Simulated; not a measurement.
# wB97M-V/STO-3G run of H2S2

What is the electronic atomisation energy of H2S2 at wB97M-V/STO-3G? 

The results are computed with an electronic-structure code.

29 further runs of the same task are left out: 29 set aside as unsound or not needed.

### Step 1. The structure to begin with

H2S2: 4 atoms, total charge 0, spin state singlet. Geometry: relaxed at GFN2-xTB.

Bond lengths: S1–S2 2.045 Å, S1–H3 1.340 Å, S2–H4 1.340 Å. Angles: S1–S2–H4 98.2°, S2–S1–H3 98.1°.

### Step 2. The energy at wB97M-V/STO-3G

run.yaml reads:

```yaml
crystal:
  periodic: [false, false, false]
  atoms:
    - {symbol: S, position_ang: [-0.427380, -0.511820, -0.893940]}
    - {symbol: S, position_ang: [-0.422510, 0.717510, 0.740680]}
    - {symbol: H, position_ang: [0.706880, -0.077850, -1.459730]}
    - {symbol: H, position_ang: [0.143010, -0.127830, 1.612990]}
basis:
  gaussian: {orbitals: STO-3G}
hamiltonian: {xc: {name: wB97M-V}}
accuracy: high
```

Started as:

```bash
$ dft run run.yaml --threads 1 --pin off --max-ram 2610MiB --events-out events.jsonl --progress --plain --runs-dir runs
```

Standard output:

```text
Warning: RAYON_NUM_THREADS=1 ignored (pool sized by the plan → 1); use --threads N
Functional definition: wB97M-V
  name "wB97M-V"
  parameter omega = 0.3/bohr
  parameter cx = 0.15
  parameter cx01 = 1.007
  parameter cx10 = 0.259
  parameter css00 = 0.443
  parameter css04 = -1.437
  parameter css10 = -4.535
  parameter css20 = -3.390
  parameter css43 = 4.278
  parameter cos00 = 1.000
  parameter cos10 = 1.358
  parameter cos20 = 2.924
  parameter cos21 = -8.812
  parameter cos60 = -1.390
  parameter cos61 = 9.142
  parameter b = 6.0
  parameter c = 0.01
  gx(w, u) = 1 - cx + cx01*u + cx10*w
  gss(w, u) = css00 + css04*u^4 + css10*w + css20*w^2 + css43*w^4*u^3
  gos(w, u) = cos00 + cos10*w + (cos20 + cos21*u)*w^2 + (cos60 + cos61*u)*w^6
  exchange = spin_sum(e_x_unif_sr(omega)*gx(b97_w, b97_u_x)) + cx*exact_x_sr(omega) + exact_x_lr(omega)
  correlation = spin_sum(e_c_pw_mod_same_spin*gss(b97_w, b97_u_same))
      + integral(e_c_pw_mod_opposite_spin*gos(b97_w_opposite, b97_u_opposite)) + vv10(b, c)
344 factors; integrals over basis functions are off by at most 1.3e-8 eV
130 factors; integrals over basis functions are off by at most 1.0e-9 eV
mean field evaluation 1: about -21464.1110 eV, gradient 8.0e0 eV
mean field evaluation 2: about -21464.4456 eV, gradient 1.4e0 eV
mean field evaluation 4: about -21464.4435 eV, gradient 2.9e-1 eV
mean field evaluation 8: about -21464.4440 eV, gradient 1.4e-3 eV
mean field -21464.44404826 eV, -788.8037696507 hartree, gradient 8.8e-8 eV, S^2 0.000000; 0 other end points of the search recorded, 0 dependent functions left out
reference -21464.44405031 eV, -788.8037697261 hartree; 17, 17 occupied and 3, 3 virtual orbitals, 344 factors
Total energy: -21464.44405031 eV, -788.8037697261 hartree
```

Wall time 14 s (1 thread of Arm Neoverse V1, shared host); peak memory 0.25 GiB.

### Step 3. The H atom

in.yaml reads:

```yaml
crystal:
  periodic: [false, false, false]
  atoms:
    - {symbol: H, position_ang: [0.000000, 0.000000, 0.000000]}
basis:
  gaussian:
    orbitals: STO-3G
magnetization:
  spin_polarized: true
  initial_magnetization: 1
hamiltonian:
  xc: {name: wB97M-V}
accuracy: high
```

Run the same way, it converges to -0.45654 Eh (log not shown).

### Step 4. The S atom, same level

run.yaml reads:

```yaml
crystal:
  periodic: [false, false, false]
  atoms:
    - {symbol: S, position_ang: [0.000000, 0.000000, 0.000000]}
basis:
  gaussian: {orbitals: STO-3G}
hamiltonian: {xc: {name: wB97M-V}}
accuracy: high
magnetization: {spin_polarized: true, initial_magnetization: 2}
```

Started as:

```bash
$ dft run run.yaml --threads 1 --pin off --max-ram 2610MiB --events-out events.jsonl --progress --plain --runs-dir runs
```

Standard output, cut to the lines that bear on the results:

```text
Warning: RAYON_NUM_THREADS=1 ignored (pool sized by the plan → 1); use --threads N
Functional definition: wB97M-V
  name "wB97M-V"
[...]
  gx(w, u) = 1 - cx + cx01*u + cx10*w
  gss(w, u) = css00 + css04*u^4 + css10*w + css20*w^2 + css43*w^4*u^3
  gos(w, u) = cos00 + cos10*w + (cos20 + cos21*u)*w^2 + (cos60 + cos61*u)*w^6
[...]
      + integral(e_c_pw_mod_opposite_spin*gos(b97_w_opposite, b97_u_opposite)) + vv10(b, c)
42 factors; integrals over basis functions are off by at most 2.4e-9 eV
23 factors; integrals over basis functions are off by at most 1.2e-9 eV
[...]
mean field -10713.38814719 eV, -393.7097526141 hartree, gradient 6.3e-8 eV, S^2 2.000000; 0 other end points of the search recorded, 0 dependent functions left out
reference -10713.38814830 eV, -393.7097526548 hartree; 9, 7 occupied and 0, 2 virtual orbitals, 42 factors
Total energy: -10713.38814830 eV, -393.7097526548 hartree
```

Run time: 3.3 s. Hardware: 1 thread of Arm Neoverse V1, shared host; peak memory 0.21 GiB.

### Step 5. What came out

Level: wB97M-V/STO-3G.

| quantity | value |
| --- | --- |
| molecule: total energy | -788.80377 Eh |
| H atom: total energy | -0.45654 Eh |
| H atom: ⟨S²⟩ | 0.750 |
| S atom: total energy | -393.70975 Eh |
| S atom: ⟨S²⟩ | 2.000 |
| electronic atomisation energy | 12.821 eV |

Taking the molecule apart into free atoms costs 12.82 eV (1237 kJ/mol), before zero-point energy and without spin-orbit coupling. In a minimal basis such a difference can be off by several eV, whatever the method.
